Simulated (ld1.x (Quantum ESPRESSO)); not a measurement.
# An RRKJ potential for Se, from input to tests

Task: generate the file, and judge it by its errors in other configurations, its logarithmic derivatives, its ghosts and its cutoff.

Method: ld1.x (Quantum ESPRESSO) 7.5, PBE, scalar-relativistic.

## (1) The design

The settings as typed:

| Quantity | Value |
| --- | --- |
| element | selenium (Se, Z = 34) |
| type | norm-conserving RRKJ (Kleinman–Bylander form) |
| frozen core | [Ar] |
| valence charge | 16 |
| reference configuration | 3d10 4s1.5 4p4.5 |
| partial waves | 4p (bound): rc 1.70 bohr; 3d (bound): rc 0.90 bohr; 4f channel at 0.4 Ry: rc 1.75 bohr; 4s (bound): rc 1.45 bohr |
| local potential | the s channel |
| core correction | Bessel-smoothed model core, default radius (core density twice the valence density) |

## (2) Generating the potential

Input file Se.in:

```
 &input
   title='Se', zed=34., rel=1, dft='PBE', iswitch=3,
   config='[Ar] 3d10 4s1.5 4p4.5 4f-2',
   nld=4, rlderiv=1.90, eminld=-6.0, emaxld=5.0, deld=0.02
 /
 &inputp
   pseudotype=2, tm=.false., rho0=0.001, lloc=0,
   nlcc=.true., new_core_ps=.true.,
   file_pseudopw='Se.UPF', file_wfcaegen='ae.wfc', file_wfcncgen='nc.wfc', file_beta='beta', file_chi='chi'
 /
4
4P  2  1   4.50   0.00  1.70  1.70  0.0
3D  3  2  10.00   0.00  0.90  0.90  0.0
4F  4  3  -2.00   0.40  1.75  1.75  0.0
4S  1  0   1.50   0.00  1.45  1.45  0.0
 &test
   configts(1)='3d10 4s1.5 4p4.5'
 /
```

Started as:

```sh
$ ld1.x < Se.in > Se.out
```

Output in Se.out (without the banner and most projector matrices):

```text
     Program LD1 v.7.5
     --------------------------- All-electron run ----------------------------

     Se
     scalar relativistic calculation

     atomic number is 34.00
     dft =PBE   lsd =0 sic =0 latt =0  beta=0.20 tr2=1.0E-14
     Exchange-correlation= PBE
                           (   1   4   3   4   0   0   0)
     mesh =1211 r(mesh) =  99.34906 a.u. xmin = -7.00 dx = 0.01250
     1 Ry =  13.60569312 eV, c = 137.03599908

     n l     nl                  e(Ry)          e(Ha)          e(eV)
     1 0     1S 1( 2.00)      -919.1726      -459.5863    -12505.9799
     2 0     2S 1( 2.00)      -118.1869       -59.0935     -1608.0149
     2 1     2P 1( 6.00)      -103.9585       -51.9792     -1414.4271
     3 0     3S 1( 2.00)       -15.7537        -7.8769      -214.3406
     3 1     3P 1( 6.00)       -11.3044        -5.6522      -153.8036
     3 2     3D 1(10.00)        -3.9638        -1.9819       -53.9305
     4 0     4S 1( 1.50)        -1.3015        -0.6507       -17.7075
     4 1     4P 1( 4.50)        -0.5016        -0.2508        -6.8246

     final scf error:  3.1E-15 reached in  35 iterations

     Etot =   -4859.532954 Ry,   -2429.766477 Ha,  -66117.314095 eV

     Ekin =    4958.789019 Ry,    2479.394509 Ha,   67467.761649 eV
     Encl =  -11713.532802 Ry,   -5856.766401 Ha, -159370.732689 eV
     Eh   =    2070.759498 Ry,    1035.379749 Ha,   28174.118265 eV
     Exc  =    -175.548669 Ry,     -87.774335 Ha,   -2388.461319 eV

     normalization and overlap integrals

     s(1S/1S) =  1.000000  <r> =   0.0441  <r2> =    0.0026  r(max) =   0.0287
     s(2S/2S) =  1.000000  <r> =   0.1959  <r2> =    0.0453  r(max) =   0.1651
     s(2P/2P) =  1.000000  <r> =   0.1711  <r2> =    0.0359  r(max) =   0.1318
     s(3S/3S) =  1.000000  <r> =   0.5740  <r2> =    0.3793  r(max) =   0.5021
     s(3P/3P) =  1.000000  <r> =   0.5895  <r2> =    0.4077  r(max) =   0.5021
     s(3D/3D) =  1.000000  <r> =   0.6301  <r2> =    0.4966  r(max) =   0.4544
     s(4S/4S) =  1.000000  <r> =   1.7868  <r2> =    3.6697  r(max) =   1.5085
     s(4P/4P) =  1.000000  <r> =   2.2769  <r2> =    6.1269  r(max) =   1.7970

     ------------------------ End of All-electron run ------------------------

     --------------------- Generating NC pseudopotential ---------------------

      Generating local pot.: lloc=0, matching radius rcloc =   1.4500

      Computing core charge for nlcc:

       r > 0.26 : true rho core
      Core charge pseudized with two Bessel functions
      Integrated core pseudo-charge :  15.37

      Wfc   4P  rcut= 1.688  Estimated cut-off energy=       60.61 Ry
      This function has    0 nodes for 0 < r <    1.688

      Wfc   3D  rcut= 0.904  Estimated cut-off energy=      288.55 Ry
      This function has    0 nodes for 0 < r <    0.904

      Wfc   4F  rcut= 1.731  Estimated cut-off energy=       93.50 Ry
      This function has    0 nodes for 0 < r <    1.731

     ------------------- End of pseudopotential generation -------------------

     [... the all-electron block is printed once more ...]


     Computing logarithmic derivative in   1.90106
     Computing logarithmic derivative in   1.90106
     Computing the partial wave expansion
       no projector for channel:   0
     R is outside the sphere for l=    1 j= 0.00
     R is outside the sphere for l=    2 j= 0.00
     R is outside the sphere for l=    3 j= 0.00

     ---------------------- Testing the pseudopotential ----------------------

     Se
     scalar relativistic calculation

     atomic number is 34.00   valence charge is 16.00
     dft =PBE   lsd =0 sic =0 latt =0  beta=0.20 tr2=1.0E-14
     mesh =1211 r(mesh) =  99.34906 xmin = -7.00 dx = 0.01250

     n l     nl             e AE (Ry)        e PS (Ry)    De AE-PS (Ry)
     3 2     3D   1(10.00)       -3.96382       -3.96382        0.00000
     1 0     4S   1( 1.50)       -1.30148       -1.30149        0.00001
     2 1     4P   1( 4.50)       -0.50160       -0.50160        0.00000

     eps = 4.8E-15  iter = 16

     Etot =   -4859.532954 Ry,   -2429.766477 Ha,  -66117.314095 eV
     Etotps =  -334.566129 Ry,    -167.283064 Ha,   -4552.004077 eV

     Ekin =     305.573969 Ry,     152.786984 Ha,    4157.545647 eV
     Encl =    -371.515212 Ry,    -185.757606 Ha,   -5054.721962 eV
     Ehrt =     219.183791 Ry,     109.591895 Ha,    2982.147394 eV
     Ecxc =    -114.868899 Ry,     -57.434449 Ha,   -1562.870983 eV
     (Ecc =     -76.353418 Ry,     -38.176709 Ha,   -1038.841177 eV)
     Epseu=    -372.939778 Ry,    -186.469889 Ha,   -5074.104174 eV

     ---------------------- End of pseudopotential test ----------------------
```

Run time: 1.8 s. Hardware: 1 thread of Neoverse-V1, shared host. (Generation and the later configuration tests together.)

All-electron and pseudo partial waves u(r) = r·R(r), from the program's wave files:

```
r (bohr)   3d AE   3d PS    4s AE   4s PS
   0.088  0.1654  0.0343   0.1642  0.0219
   0.175  0.5849  0.2337   0.1890  0.0449
   0.262  0.9574  0.6185  -0.1080  0.0708
   0.350  1.1766  1.0530  -0.3412  0.1015
   0.438  1.2504  1.3427  -0.4050  0.1384
   0.525  1.2254  1.3972  -0.3331  0.1830
   0.612  1.1450  1.2735  -0.1837  0.2370
   0.700  1.0370  1.0885  -0.0007  0.3022
   0.788  0.9202  0.9287   0.1835  0.3775
   0.875  0.8066  0.8067   0.3495  0.4598
   0.962  0.7001  0.7001   0.4915  0.5453
   1.050  0.6024  0.6024   0.6078  0.6291
   1.138  0.5155  0.5155   0.6971  0.7034
   1.225  0.4403  0.4403   0.7612  0.7624
   1.312  0.3750  0.3750   0.8042  0.8043
   1.400  0.3180  0.3180   0.8293  0.8293
   1.487  0.2698  0.2698   0.8387  0.8387
   1.575  0.2281  0.2281   0.8355  0.8355
   1.662  0.1930  0.1930   0.8224  0.8224
   1.750  0.1627  0.1627   0.8011  0.8011
   1.838  0.1371  0.1371   0.7736  0.7736
   1.925  0.1156  0.1156   0.7422  0.7422
   2.012  0.0974  0.0974   0.7078  0.7078
   2.100  0.0819  0.0819   0.6710  0.6710
   2.188  0.0688  0.0688   0.6333  0.6333
   2.275  0.0579  0.0579   0.5958  0.5958
```

## (3) Testing the new file in other configurations

Input file Se.test.in:

```
 &input
   title='Se', zed=34., rel=1, dft='PBE', iswitch=2,
   config='[Ar] 3d10 4s1.5 4p4.5 4f-2'
 /
 &test
   file_pseudo='Se.UPF', nconf=8,
   configts(1)='3d10 4s1.5 4p4.5',
   configts(2)='3d10 4s2 4p4',
   configts(3)='3d10 4s2 4p3',
   configts(4)='3d10 4s2 4p2',
   configts(5)='3d10 4s0 4p6',
   configts(6)='3d10 4s1 4p4',
   configts(7)='3d10 4s2 4p3.5',
   configts(8)='3d10 4s2 4p4.3'
 /
```

Started as:

```sh
$ ld1.x < Se.test.in > Se.test.out
```

Se.test.out, the pseudopotential blocks, each with the warnings that came before it:

```text
     Warning: n=3, l=2 expected 0 nodes, found 1
     ---------------------- Testing the pseudopotential ----------------------

     Se
     scalar relativistic calculation

     atomic number is 34.00   valence charge is 16.00
     dft =PBE   lsd =0 sic =0 latt =0  beta=0.20 tr2=1.0E-14
     mesh =1211 r(mesh) =  99.34906 xmin = -7.00 dx = 0.01250

     n l     nl             e AE (Ry)        e PS (Ry)    De AE-PS (Ry)
     3 2     3D   1(10.00)       -3.96382       -3.96382        0.00000
     1 0     4S   1( 1.50)       -1.30148       -1.30149        0.00001
     2 1     4P   1( 4.50)       -0.50160       -0.50160        0.00000

     eps = 3.9E-15  iter = 26

     Etot =   -4859.532954 Ry,   -2429.766477 Ha,  -66117.314095 eV
     Etotps =  -334.566129 Ry,    -167.283064 Ha,   -4552.004080 eV

     Ekin =     305.573970 Ry,     152.786985 Ha,    4157.545666 eV
     Encl =    -371.515211 Ry,    -185.757606 Ha,   -5054.721955 eV
     Ehrt =     219.183791 Ry,     109.591895 Ha,    2982.147394 eV
     Ecxc =    -114.868899 Ry,     -57.434449 Ha,   -1562.870984 eV
     (Ecc =     -76.353418 Ry,     -38.176709 Ha,   -1038.841177 eV)
     Epseu=    -372.939780 Ry,    -186.469890 Ha,   -5074.104201 eV

     ---------------------- End of pseudopotential test ----------------------

     ---------------------- Testing the pseudopotential ----------------------

     Se
     [...]
     n l     nl             e AE (Ry)        e PS (Ry)    De AE-PS (Ry)
     3 2     3D   1(10.00)       -3.90463       -3.90100       -0.00363
     1 0     4S   1( 2.00)       -1.27058       -1.27027       -0.00031
     2 1     4P   1( 4.00)       -0.47858       -0.47863        0.00005

     eps = 5.3E-15  iter = 26

     Etot =   -4859.930912 Ry,   -2429.965456 Ha,  -66122.728588 eV
     Etotps =  -334.964024 Ry,    -167.482012 Ha,   -4557.417722 eV
     dEtot_ae =      -0.397958 Ry
     dEtot_ps =      -0.397895 Ry,   Delta E=      -0.000063 Ry

     [...]
     ---------------------- End of pseudopotential test ----------------------

     ---------------------- Testing the pseudopotential ----------------------

     Se
     [...]
     n l     nl             e AE (Ry)        e PS (Ry)    De AE-PS (Ry)
     3 2     3D   1(10.00)       -4.67522       -4.66548       -0.00973  !
     1 0     4S   1( 2.00)       -1.97407       -1.97361       -0.00046
     2 1     4P   1( 3.00)       -1.13236       -1.13240        0.00004

     eps = 5.8E-15  iter = 19

     Etot =   -4859.133820 Ry,   -2429.566910 Ha,  -66111.883602 eV
     Etotps =  -334.166744 Ry,    -167.083372 Ha,   -4546.570177 eV
     dEtot_ae =       0.399134 Ry
     dEtot_ps =       0.399384 Ry,   Delta E=      -0.000251 Ry

     [...]
     ---------------------- End of pseudopotential test ----------------------

     ---------------------- Testing the pseudopotential ----------------------

     Se
     [...]
     n l     nl             e AE (Ry)        e PS (Ry)    De AE-PS (Ry)
     3 2     3D   1(10.00)       -5.57233       -5.55160       -0.02074  !
     1 0     4S   1( 2.00)       -2.76610       -2.76520       -0.00089
     2 1     4P   1( 2.00)       -1.87154       -1.87123       -0.00032

     eps = 6.7E-15  iter = 15

     Etot =   -4857.638255 Ry,   -2428.819128 Ha,  -66091.535400 eV
     Etotps =  -332.671035 Ry,    -166.335518 Ha,   -4526.220014 eV
     dEtot_ae =       1.894699 Ry
     dEtot_ps =       1.895094 Ry,   Delta E=      -0.000395 Ry

     [...]
     ---------------------- End of pseudopotential test ----------------------

     ---------------------- Testing the pseudopotential ----------------------

     Se
     [...]
     n l     nl             e AE (Ry)        e PS (Ry)    De AE-PS (Ry)
     3 2     3D   1(10.00)       -4.13339       -4.14660        0.01321  !
     1 0     4S   1( 0.00)       -1.38798       -1.38944        0.00146
     2 1     4P   1( 6.00)       -0.56637       -0.56640        0.00003

     eps = 2.2E-15  iter = 26

     Etot =   -4858.316587 Ry,   -2429.158293 Ha,  -66100.764575 eV
     Etotps =  -333.348663 Ry,    -166.674332 Ha,   -4535.439613 eV
     dEtot_ae =       1.216367 Ry
     dEtot_ps =       1.217466 Ry,   Delta E=      -0.001099 Ry

     [...]
     ---------------------- End of pseudopotential test ----------------------

     ---------------------- Testing the pseudopotential ----------------------

     Se
     [...]
     n l     nl             e AE (Ry)        e PS (Ry)    De AE-PS (Ry)
     3 2     3D   1(10.00)       -4.79328       -4.79221       -0.00106
     1 0     4S   1( 1.00)       -2.03685       -2.03732        0.00047
     2 1     4P   1( 4.00)       -1.18268       -1.18270        0.00001

     eps = 1.6E-15  iter = 19

     Etot =   -4858.285861 Ry,   -2429.142930 Ha,  -66100.346523 eV
     Etotps =  -333.318774 Ry,    -166.659387 Ha,   -4535.032954 eV
     dEtot_ae =       1.247094 Ry
     dEtot_ps =       1.247355 Ry,   Delta E=      -0.000261 Ry

     [...]
     ---------------------- End of pseudopotential test ----------------------

     ---------------------- Testing the pseudopotential ----------------------

     Se
     [...]
     n l     nl             e AE (Ry)        e PS (Ry)    De AE-PS (Ry)
     3 2     3D   1(10.00)       -4.27213       -4.26601       -0.00612  !
     1 0     4S   1( 2.00)       -1.60936       -1.60900       -0.00037
     2 1     4P   1( 3.50)       -0.79310       -0.79317        0.00007

     eps = 7.7E-15  iter = 21

     Etot =   -4859.614169 Ry,   -2429.807084 Ha,  -66118.419074 eV
     Etotps =  -334.647196 Ry,    -167.323598 Ha,   -4553.107052 eV
     dEtot_ae =      -0.081214 Ry
     dEtot_ps =      -0.081067 Ry,   Delta E=      -0.000148 Ry

     [...]
     ---------------------- End of pseudopotential test ----------------------

     ---------------------- Testing the pseudopotential ----------------------

     Se
     [...]
     n l     nl             e AE (Ry)        e PS (Ry)    De AE-PS (Ry)
     3 2     3D   1(10.00)       -3.70386       -3.70123       -0.00263
     1 0     4S   1( 2.00)       -1.08231       -1.08202       -0.00029
     2 1     4P   1( 4.30)       -0.30396       -0.30400        0.00004

     eps = 6.4E-15  iter = 27

     Etot =   -4860.047981 Ry,   -2430.023990 Ha,  -66124.321392 eV
     Etotps =  -335.081126 Ry,    -167.540563 Ha,   -4559.010974 eV
     dEtot_ae =      -0.515027 Ry
     dEtot_ps =      -0.514997 Ry,   Delta E=      -0.000030 Ry

     [...]
     ---------------------- End of pseudopotential test ----------------------
```

Excitation and ionisation energies from 3d10 4s1.5 4p4.5, with the error of the potential.

```tsv
valence configuration	charge	ΔE all-electron (eV)	error AE − PS (meV)
3d10 4s2 4p4	0	-5.414	-0.9
3d10 4s2 4p3	+1	5.430	-3.4
3d10 4s2 4p2	+2	25.779	-5.4
3d10 4s0 4p6	0	16.550	-15
3d10 4s1 4p4	+1	16.968	-3.6
3d10 4s2 4p3.5	+0.5	-1.105	-2.0
3d10 4s2 4p4.3	-0.3	-7.007	-0.4
```

## (4) Scattering by logarithmic derivatives

Taken from the files of the generation run. The phase is arctan(r·u′/u) with u = r·R, unwrapped, with energies in Ry. A pole is an energy at which the radial function vanishes at the test radius. The pseudo phase is shifted by a multiple of π to meet the all-electron one at the reference energy. Levels narrower than the energy grid can be missing from the poles. 

| channel | radius (bohr) | reference (Ry) | poles AE | poles PS | window around the reference with phases within 0.05 rad (Ry) | largest difference near zero (rad) |
| --- | --- | --- | --- | --- | --- | --- |
| s | 1.90 | -1.30 | 1.42 | 1.35 | below 4.6 | 0.004 |
| p | 1.90 | -0.50 | 3.13 | 3.21 | the whole range | 0.002 |
| d | 1.90 | -3.96 | -3.90 | -3.90 | below -0.3 | 0.179 |
| f | 1.90 | 0.40 | none | none | the whole range | 0.000 |

Phases (rad) along the scan:

```
E (Ry)    d AE    d PS    p AE    p PS
 -6.00   1.348   1.349   1.325   1.324
 -5.48   1.334   1.336   1.309   1.309
 -4.96   1.313   1.315   1.290   1.290
 -4.44   1.263   1.267   1.267   1.268
 -3.92  -1.527  -1.526   1.238   1.238
 -3.40  -1.792  -1.787   1.200   1.200
 -2.88  -1.833  -1.826   1.147   1.147
 -2.36  -1.865  -1.855   1.068   1.068
 -1.84  -1.899  -1.885   0.940   0.941
 -1.32  -1.940  -1.919   0.707   0.708
 -0.80  -1.995  -1.962   0.241   0.241
 -0.28  -2.072  -2.019  -0.461  -0.461
  0.24  -2.192  -2.099  -0.965  -0.964
  0.76  -2.396  -2.216  -1.219  -1.217
  1.28  -2.774  -2.405  -1.358  -1.355
  1.80  -3.380  -2.721  -1.444  -1.441
  2.32  -3.925  -3.206  -1.504  -1.500
  2.84  -4.235  -3.712  -1.549  -1.544
  3.36  -4.407  -4.057  -1.586  -1.580
  3.88  -4.511  -4.263  -1.618  -1.611
  4.40  -4.582  -4.390  -1.648  -1.639
  4.92  -4.634  -4.474  -1.677  -1.665
```

## (5) Cutoff and ghost test in a Bessel basis

This step uses the generator's waves and projectors in a separate script. Basis: spherical Bessel functions vanishing at 20 bohr, q² up to the cutoff; potential fixed at the reference.

All-electron valence levels (Ry): 4p -0.5016, 3d -3.9638, 4s -1.3015. The lowest levels of each channel (Ry) by cutoff; the last column sums, over occupied levels, occupation times the distance from the level at 400 Ry. A positive value at high cutoff is not a bound level.

```
cutoff (Ry)     p #1     d #1    f #1     s #1  Σ f·Δε (mRy)
          8  -0.4536   0.0657  0.1161  -1.1550       40730.7
         25  -0.4915   0.0654  0.1161  -1.2924       40351.4
         50  -0.5016   0.0650  0.1161  -1.3009       40289.1
        100  -0.5016  -1.6460  0.1161  -1.3015       23178.1
        180  -0.5016  -3.9307  0.1161  -1.3015         331.0
        300  -0.5016  -3.9636  0.1161  -1.3015           2.5
        400  -0.5016  -3.9638  0.1161  -1.3015           0.0
```

The sum stays within 10 mRy from 300 Ry and within 1 mRy only somewhere over 300 Ry. The sum leaves out empty levels, which can need more. Ghost test: no level below the all-electron spectrum of its channel (p, d, f, s tested).

## (6) What came out

| quantity | value |
| --- | --- |
| cutoffs for 10 and 1 mRy, occupied levels | 300 Ry and over 300 Ry |
| bound ghosts | none found |
| largest test error (AE − PS) | -15 meV, for 3d10 4s0 4p6 |
| largest phase difference near zero energy, channels read | 0.179 rad |

What this shows: The worst unpolarised test, 3d10 4s0 4p6, is off by 15 meV on 16.5 eV; by total energies transferability rates as good. The potential is very hard: the looser tolerance needs 300 Ry. The tighter tolerance needs over 300 Ry, and converged work needs a cutoff nearer that. The slowest occupied level is 3d: taken alone it needs 300 Ry to come within 1 mRy, against 50 Ry for 4s. No bound ghost shows below the valence levels. Near zero energy the largest phase difference among the channels read is 0.18 rad, in the d channel. These are tests on the free atom; a crystal test is still owed.
